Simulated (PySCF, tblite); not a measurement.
# C₆H₁₂SeSi: geometry, infrared bands and NMR shifts

Aim: predict the infrared bands and NMR shifts of C₆H₁₂SeSi (`C[Se]C[SiH2]C1=CCC1`).

The runs use tblite 0.8.0 and PySCF 2.14.0, with density-fitted response routines of our own; the level of theory stands in each step. All values are computed, except where a source is named. Atoms are numbered from 0 throughout.

### 1 The molecule as given

20 atoms, charge 0, multiplicity 1; geometry from: force field or distance geometry start.

Bonds of the start (Å): C0–Se1 1.93, Se1–C2 1.94, C2–Si3 1.86, Si3–C4 1.85, C4–C5 1.33, C5–C6 1.46, C6–C7 1.51, C7–C4 1.47, C0–H8 1.11, C0–H9 1.11, C0–H10 1.11, C2–H11 1.09, C2–H12 1.12, Si3–H13 1.48, Si3–H14 1.47, C5–H15 1.10, C6–H16 1.12, C6–H17 1.11, C7–H18 1.11, C7–H19 1.11.

### 2 Geometry optimisation with GFN2-xTB

What the job is given:

```
{"job": {"kind": "relax", "xc": "GFN2-xTB", "basis": "xTB"}, "charge": 0, "multiplicity": 1}
C      4.278500     0.304200    -0.654600
Se     2.943800    -0.647900     0.370700
C      1.274700    -0.913300    -0.580800
Si    -0.044500    -1.017800     0.723100
C     -1.523900    -0.026900     0.238200
C     -1.790500     0.969100    -0.595700
C     -3.216500     1.099300    -0.324900
C     -2.941600    -0.035500     0.632400
H      3.806200     1.050400    -1.323800
H      4.927200     0.871100     0.043200
H      4.881600    -0.420400    -1.240900
H      1.083100    -0.162700    -1.353000
H      1.292500    -1.925300    -1.058300
H     -0.431100    -2.424900     0.942000
H      0.479600    -0.457500     1.972700
H     -1.117600     1.526200    -1.260700
H     -3.413100     2.072400     0.192700
H     -3.921500     0.860500    -1.146400
H     -3.050600     0.210800     1.710200
H     -3.521600    -0.921100     0.301500
```

Run with:

```sh
OMP_NUM_THREADS=1 python probes_run.py task.json out
```

One launch serves the whole session: the jobs run in the order shown.

Standard output:

```text
step      E/eV     max force
  0    -646.72968    3.384
  1    -646.98606    1.370
  2    -647.05860    0.832
  3    -647.12547    0.536
  4    -647.17162    0.409
  5    -647.19115    0.318
  6    -647.20573    0.280
  7    -647.21691    0.234
  8    -647.22654    0.199
  9    -647.23537    0.276
 10    -647.24600    0.308
 11    -647.25861    0.261
 12    -647.26991    0.261
 13    -647.27763    0.209
 14    -647.28394    0.240
 15    -647.29163    0.223
 16    -647.30217    0.266
 17    -647.31404    0.257
 18    -647.32423    0.186
 19    -647.33121    0.202
 20    -647.33684    0.162
 21    -647.34260    0.153
 22    -647.34733    0.157
 23    -647.35097    0.161
 24    -647.35414    0.143
 25    -647.35709    0.109
 26    -647.35954    0.106
 27    -647.36136    0.081
 28    -647.36280    0.087
 29    -647.36418    0.080
 30    -647.36570    0.085
 31    -647.36742    0.089
 32    -647.36934    0.129
 33    -647.37139    0.146
 34    -647.37339    0.109
 35    -647.37529    0.103
 36    -647.37727    0.121
 37    -647.37952    0.131
 38    -647.38198    0.127
 39    -647.38436    0.118
 40    -647.38652    0.107
 41    -647.38859    0.123
 42    -647.39051    0.112
 43    -647.39205    0.081
 44    -647.39331    0.090
 45    -647.39465    0.098
 46    -647.39619    0.151
 47    -647.39798    0.136
 48    -647.39970    0.082
 49    -647.40131    0.071
 50    -647.40215    0.086
 51    -647.40393    0.085
 52    -647.40525    0.078
 53    -647.40642    0.066
 54    -647.40711    0.060
 55    -647.40760    0.057
 56    -647.40796    0.040
 57    -647.40825    0.038
 58    -647.40849    0.036
 59    -647.40870    0.035
 60    -647.40890    0.039
 61    -647.40911    0.037
 62    -647.40928    0.030
 63    -647.40942    0.032
 64    -647.40956    0.022
 65    -647.40966    0.022
 66    -647.40974    0.024
 67    -647.40982    0.024
 68    -647.40990    0.023
 69    -647.41000    0.024
 70    -647.41011    0.026
 71    -647.41019    0.017
 72    -647.41025    0.017
 73    -647.41029    0.017
 74    -647.41035    0.017
 75    -647.41043    0.026
 76    -647.41055    0.033
 77    -647.41072    0.037
 78    -647.41090    0.029
 79    -647.41107    0.031
 80    -647.41125    0.034
 81    -647.41149    0.044
 82    -647.41185    0.045
 83    -647.41229    0.051
 84    -647.41271    0.047
 85    -647.41307    0.042
 86    -647.41342    0.055
 87    -647.41379    0.044
 88    -647.41419    0.065
 89    -647.41465    0.042
 90    -647.41521    0.038
 91    -647.41550    0.042
 92    -647.41591    0.041
 93    -647.41629    0.059
 94    -647.41651    0.078
 95    -647.41725    0.046
 96    -647.41833    0.085
 97    -647.41964    0.075
 98    -647.42023    0.074
 99    -647.42081    0.063
100    -647.42156    0.061
101    -647.42214    0.068
102    -647.42253    0.048
103    -647.42286    0.048
104    -647.42322    0.049
105    -647.42370    0.058
106    -647.42435    0.059
107    -647.42490    0.050
108    -647.42528    0.041
109    -647.42558    0.044
110    -647.42606    0.048
111    -647.42659    0.052
112    -647.42725    0.072
113    -647.42812    0.082
114    -647.42952    0.093
115    -647.43165    0.107
116    -647.43368    0.128
117    -647.43061    0.363
118    -647.43646    0.065
119    -647.43751    0.057
120    -647.43941    0.121
121    -647.44006    0.046
122    -647.44045    0.032
123    -647.44087    0.034
124    -647.44106    0.031
125    -647.44135    0.034
126    -647.44164    0.036
127    -647.44190    0.034
128    -647.44210    0.024
129    -647.44225    0.021
130    -647.44236    0.026
131    -647.44247    0.028
132    -647.44258    0.023
133    -647.44269    0.021
134    -647.44284    0.027
135    -647.44307    0.038
136    -647.44340    0.037
137    -647.44378    0.037
138    -647.44412    0.040
139    -647.44439    0.047
140    -647.44464    0.038
141    -647.44495    0.037
142    -647.44529    0.040
143    -647.44555    0.039
144    -647.44576    0.038
145    -647.44597    0.034
146    -647.44620    0.033
147    -647.44641    0.036
148    -647.44660    0.047
149    -647.44676    0.029
150    -647.44692    0.028
151    -647.44701    0.019
152    -647.44706    0.017
153    -647.44710    0.015
154    -647.44715    0.018
155    -647.44722    0.022
156    -647.44731    0.026
157    -647.44743    0.029
158    -647.44758    0.028
159    -647.44774    0.032
160    -647.44791    0.032
161    -647.44810    0.028
162    -647.44828    0.033
163    -647.44847    0.031
164    -647.44861    0.029
165    -647.44872    0.032
166    -647.44882    0.034
167    -647.44895    0.028
168    -647.44915    0.033
169    -647.44941    0.034
170    -647.44961    0.033
171    -647.44986    0.031
172    -647.45011    0.037
173    -647.45035    0.059
174    -647.45038    0.074
175    -647.45068    0.036
176    -647.45081    0.025
177    -647.45104    0.029
178    -647.45105    0.037
179    -647.45117    0.022
180    -647.45121    0.014
181    -647.45126    0.015
182    -647.45131    0.020
183    -647.45135    0.014
184    -647.45137    0.014
185    -647.45138    0.008
```

Step by step: (not every step is listed)

| step | energy from step 0 (eV) | largest force (eV/Å) |
| --- | --- | --- |
| 0 | 0.0000 | 3.3844 |
| 1 | -0.2564 | 1.3705 |
| 2 | -0.3289 | 0.8324 |
| 3 | -0.3958 | 0.5360 |
| 4 | -0.4419 | 0.4093 |
| 5 | -0.4615 | 0.3181 |
| 6 | -0.4760 | 0.2796 |
| 7 | -0.4872 | 0.2338 |
| 8 | -0.4969 | 0.1986 |
| 25 | -0.6274 | 0.1091 |
| 42 | -0.6608 | 0.1119 |
| 59 | -0.6790 | 0.0348 |
| 76 | -0.6809 | 0.0326 |
| 93 | -0.6866 | 0.0592 |
| 110 | -0.6964 | 0.0484 |
| 127 | -0.7122 | 0.0337 |
| 144 | -0.7161 | 0.0384 |
| 161 | -0.7184 | 0.0277 |
| 178 | -0.7214 | 0.0371 |
| 180 | -0.7215 | 0.0136 |
| 181 | -0.7216 | 0.0151 |
| 182 | -0.7216 | 0.0201 |
| 183 | -0.7217 | 0.0136 |
| 184 | -0.7217 | 0.0136 |
| 185 | -0.7217 | 0.0085 |

Distances of close pairs at the start and the end, largest changes first:

```csv
bond,before (Å),after (Å),change (Å)
C2–Si3,1.858,1.908,+0.050
C4–C7,1.472,1.514,+0.043
C5–C6,1.457,1.498,+0.041
C6–C7,1.510,1.548,+0.038
C6–H16,1.120,1.090,-0.030
C2–H12,1.119,1.090,-0.029
Si3–C4,1.845,1.869,+0.024
C7–H18,1.111,1.088,-0.023
```

The end geometry stands in the next job.

### 3 Vibrational analysis with GFN2-xTB

What the job is given:

```
{"job": {"kind": "ir", "xc": "GFN2-xTB", "basis": "xTB"}, "charge": 0, "multiplicity": 1}
C      4.302359    -0.147827    -0.871852
Se     3.125799    -0.977269     0.452541
C      1.449374    -0.172568    -0.156117
Si    -0.013655    -0.792517     0.900309
C     -1.558845     0.003153     0.212568
C     -1.865732     0.856191    -0.774409
C     -3.338917     0.849896    -0.502067
C     -3.003583    -0.133247     0.645095
H      4.250439     0.934221    -0.771157
H      5.314123    -0.491781    -0.675551
H      3.991617    -0.454418    -1.868528
H      1.567294     0.908669    -0.084380
H      1.328368    -0.441941    -1.205303
H     -0.097777    -2.255474     0.799157
H      0.188118    -0.396793     2.300851
H     -1.285581     1.377852    -1.515232
H     -3.761146     1.802743    -0.184179
H     -3.958815     0.435862    -1.296812
H     -3.216359     0.237519     1.645574
H     -3.422228    -1.131593     0.536761
```

Standard output:

```text
mode    cm-1     km/mol
  1      28.5      2.97
  2      32.0      0.07
  3      54.5      0.78
  4      65.6      0.01
  5     120.0      0.48
  6     137.1      0.07
  7     164.2      1.18
  8     174.5      0.18
  9     251.0      2.41
 10     335.6      0.37
 11     467.8     61.15
 12     494.3     15.13
 13     561.1     18.46
 14     563.0     33.82
 15     578.4     22.17
 16     697.9    278.47
 17     721.7     37.86
 18     726.3     20.73
 19     748.0    193.92
 20     776.5    199.16
 21     843.2      1.35
 22     864.7     38.40
 23     875.7     10.94
 24     910.8      3.69
 25     993.9      8.85
 26     994.5      1.67
 27    1007.1     11.02
 28    1021.0      7.29
 29    1040.1      2.59
 30    1116.1     12.56
 31    1126.1      0.02
 32    1144.1     12.04
 33    1202.3      0.06
 34    1208.4      1.57
 35    1248.4      5.31
 36    1282.2     14.67
 37    1417.7     23.79
 38    1435.6      3.06
 39    1436.2      4.98
 40    1448.4      0.30
 41    1463.9      1.86
 42    1642.2     41.30
 43    2209.0    358.82
 44    2218.0    141.21
 45    2960.7     28.13
 46    2962.7     21.01
 47    2975.2      7.76
 48    2994.5     44.31
 49    2994.7     24.58
 50    3001.9     15.69
 51    3002.7     58.17
 52    3011.4     41.99
 53    3030.9     14.55
 54    3105.1     48.16
```

Which atoms move in the most intense modes:

```csv
cm⁻¹,km/mol,atoms
468,61.1,"H14 29 %, H13 29 %, Si3 13 %, C4 12 %"
698,278.5,"H13 41 %, H14 40 %, C2 11 %"
748,193.9,"C2 43 %, Si3 27 %"
776,199.2,"H13 44 %, H14 44 %"
2209,358.8,"H14 69 %, H13 27 %"
2218,141.2,"H13 70 %, H14 28 %"
3003,58.2,"H19 39 %, H18 39 %"
3105,48.2,H15 92 %
```

### 4 Shielding tensors: PBE0/pcSseg-1

Settings changed since step 3:

```diff
@@ -1,2 +1,2 @@
-{"job": {"kind": "ir", "xc": "GFN2-xTB", "basis": "xTB"}, "charge": 0, "multiplicity": 1}
+{"job": {"kind": "nmr", "xc": "PBE0", "basis": "pcSseg-1"}, "charge": 0, "multiplicity": 1}
 C      4.302359    -0.147827    -0.871852
```

With the program's defaults for keys left out, this is: GIAO PBE0/pcSseg-1 NMR shielding, non-relativistic, gas phase.

Standard output:

```text
coarse grid: 74488 points
cycle   1  E = -2925.8047155546  dE = -2.429e-01  |g| = 7.653e-01  |ddm| = 4.139e+00
cycle   2  E = -2925.7949146755  dE =  9.801e-03  |g| = 6.031e-01  |ddm| = 8.171e-01
cycle   3  E = -2925.8524474998  dE = -5.753e-02  |g| = 1.608e-01  |ddm| = 6.014e-01
cycle   4  E = -2925.8588347068  dE = -6.387e-03  |g| = 3.534e-02  |ddm| = 1.910e-01
cycle   5  E = -2925.8591072687  dE = -2.726e-04  |g| = 1.594e-02  |ddm| = 4.366e-02
cycle   6  E = -2925.8591708239  dE = -6.356e-05  |g| = 2.583e-03  |ddm| = 1.473e-02
cycle   7  E = -2925.8591722641  dE = -1.440e-06  |g| = 1.306e-03  |ddm| = 3.599e-03
final grid: 156712 points
cycle   8  E = -2925.8591803523  dE =  5.434e-07  |g| = 1.988e-03  |ddm| = 3.297e-03
cycle   9  E = -2925.8591786825  dE =  1.670e-06  |g| = 3.229e-03  |ddm| = 4.493e-03
cycle  10  E = -2925.8591813289  dE = -2.646e-06  |g| = 3.074e-04  |ddm| = 2.843e-03
cycle  11  E = -2925.8591813525  dE = -2.360e-08  |g| = 2.235e-05  |ddm| = 2.472e-04
cycle  12  E = -2925.8591813526  dE = -1.328e-10  |g| = 5.196e-06  |ddm| = 2.586e-05
converged SCF energy = -2925.8591813526

GIAO shielding tensors (ppm)
atom      isotropic    diamagn.    paramagn.     s11        s22        s33       span
  0 C      166.765     247.280     -80.515    145.640    167.016    187.639     41.999
  1 Se    1720.513    2997.713   -1277.200   1465.384   1472.094   2224.060    758.677
  2 C      173.318     254.887     -81.569    154.445    174.636    190.874     36.429
  3 Si     409.859     882.050    -472.191    381.052    393.421    455.102     74.050
  4 C       31.153     254.390    -223.237    -79.706     22.040    151.126    230.832
  5 C       25.014     251.687    -226.673    -95.188     21.079    149.151    244.339
  6 C      151.496     260.293    -108.797    142.663    151.786    160.039     17.376
  7 C      151.516     252.225    -100.709    134.519    156.391    163.638     29.119
  8 H       29.512      29.415       0.098     23.765     27.196     37.577     13.812
  9 H       29.965      27.081       2.884     24.056     26.336     39.502     15.446
 10 H       29.509      29.391       0.118     23.739     27.227     37.563     13.824
 11 H       29.752      34.635      -4.884     22.860     29.333     37.062     14.201
 12 H       29.825      34.685      -4.860     22.940     29.402     37.134     14.194
 13 H       27.361      30.064      -2.703     23.194     27.103     31.787      8.593
 14 H       27.348      30.067      -2.719     23.207     27.004     31.833      8.626
 15 H       24.740      34.456      -9.716     22.858     23.845     27.517      4.659
 16 H       28.873      29.823      -0.950     25.783     26.863     33.974      8.191
 17 H       28.867      29.783      -0.916     25.803     26.861     33.936      8.133
 18 H       29.057      29.502      -0.444     26.240     27.535     33.398      7.158
 19 H       29.061      29.446      -0.385     26.238     27.543     33.403      7.165
```

Run time: 48 s. Hardware: 1 thread of Arm Neoverse V2, shared host; peak memory 1.1 GiB.

The references, computed at this level on geometries of the same kind, shield at (ppm): ¹H TMS 31.72, ¹³C TMS 186.9, ²⁹Si TMS 349.2, ⁷⁷Se Me2Se 1758. Their shielding less the atom's gives the shift. The references are single molecules in the gas phase. Atoms listed in one row are averaged.

| atoms | environment | σ (ppm) | δ (ppm) |
| --- | --- | --- | --- |
| C5 | alkene CH | 25.0 | 161.9 |
| C4 | fully substituted alkene carbon | 31.2 | 155.8 |
| C6 | allylic sp3 CH2 | 151.5 | 35.4 |
| C7 | allylic sp3 CH2 | 151.5 | 35.4 |
| C0 | methyl carbon bonded to Se | 166.8 | 20.2 |
| C2 | sp3 CH2 bonded to Se and Si | 173.3 | 13.6 |
| H15 | hydrogen on an alkene CH | 24.74 | 6.98 |
| H13, H14 | hydrogen on a silicon bonded to 2 C | 27.35 | 4.36 |
| H16, H17 | hydrogen on an allylic sp3 CH2 | 28.87 | 2.85 |
| H18, H19 | hydrogen on an allylic sp3 CH2 | 29.06 | 2.66 |
| H8, H9, H10 | hydrogen on a methyl carbon bonded to Se | 29.66 | 2.05 |
| H11, H12 | hydrogen on an sp3 CH2 bonded to Se and Si | 29.79 | 1.93 |
| Se1 | selenium bonded to 2 C | 1721 | 38 |
| Si3 | silicon bonded to 2 C, 2 H | 409.9 | -60.7 |

Charges from the same density, by scheme (e):

| atoms | Mulliken | IAO | Hirshfeld | ESP fit |
| --- | --- | --- | --- | --- |
| C0 | -0.34 | -0.54 | -0.14 | -0.58 |
| Se1 | -0.15 | 0.13 | 0.02 | -0.04 |
| C2 | -0.60 | -0.66 | -0.18 | -0.77 |
| Si3 | 0.75 | 0.75 | 0.32 | 0.34 |
| C4 | -0.40 | -0.28 | -0.10 | -0.07 |
| C5 | -0.14 | -0.14 | -0.04 | -0.11 |
| C6 | -0.17 | -0.26 | -0.07 | -0.09 |
| C7 | -0.16 | -0.26 | -0.07 | -0.19 |

Mayer bond orders: C0–Se1 1.02, Se1–C2 1.02, C2–Si3 0.86, Si3–C4 0.89, C4–C5 1.76, C5–C6 1.05, C6–C7 1.06, C7–C4 1.04.

Ring of atoms C4, C5, C6, C7: NICS(0) 4.3, NICS(1) -1.8, NICS(1)zz 1.6 ppm (means of both faces).

### 5 Results

```
                                                              quantity                                     value
                             strongest single infrared mode (GFN2-xTB)                     2209 cm⁻¹, 359 km/mol
                                          zero-point energy (GFN2-xTB)                             97.0 kcal/mol
                                ¹³C shifts against TMS (PBE0/pcSseg-1)  161.9, 155.8, 35.4, 35.4, 20.2, 13.6 ppm
¹H shifts against TMS (PBE0/pcSseg-1, means over atoms taken as alike)    6.98, 4.36, 2.85, 2.66, 2.05, 1.93 ppm
                             ⁷⁷Se shifts against Me2Se (PBE0/pcSseg-1)                                    38 ppm
                               ²⁹Si shifts against TMS (PBE0/pcSseg-1)                                 -60.7 ppm
```

The optimisation took 185 steps and gained 0.722 eV; among the close pairs (by a distance rule), C2–Si3 changed most, from 1.858 to 1.908 Å. All 54 modes are real, so the xTB geometry is a minimum. The strongest single mode, at 2209 cm⁻¹, moves mainly H14. GFN2-xTB is a fitted tight-binding method: band positions and strengths are rough. Its intensities can rank the bands wrongly. The most deshielded hydrogen is H15 (hydrogen on an alkene CH), at 6.98 ppm: olefinic region. At PBE0/pcSseg-1: Shielding is most anisotropic at Se1 (span 759 ppm, paramagnetic term -1277 ppm). Spin-orbit coupling is left out, which matters for shieldings and couplings at and beside the heavy atoms.
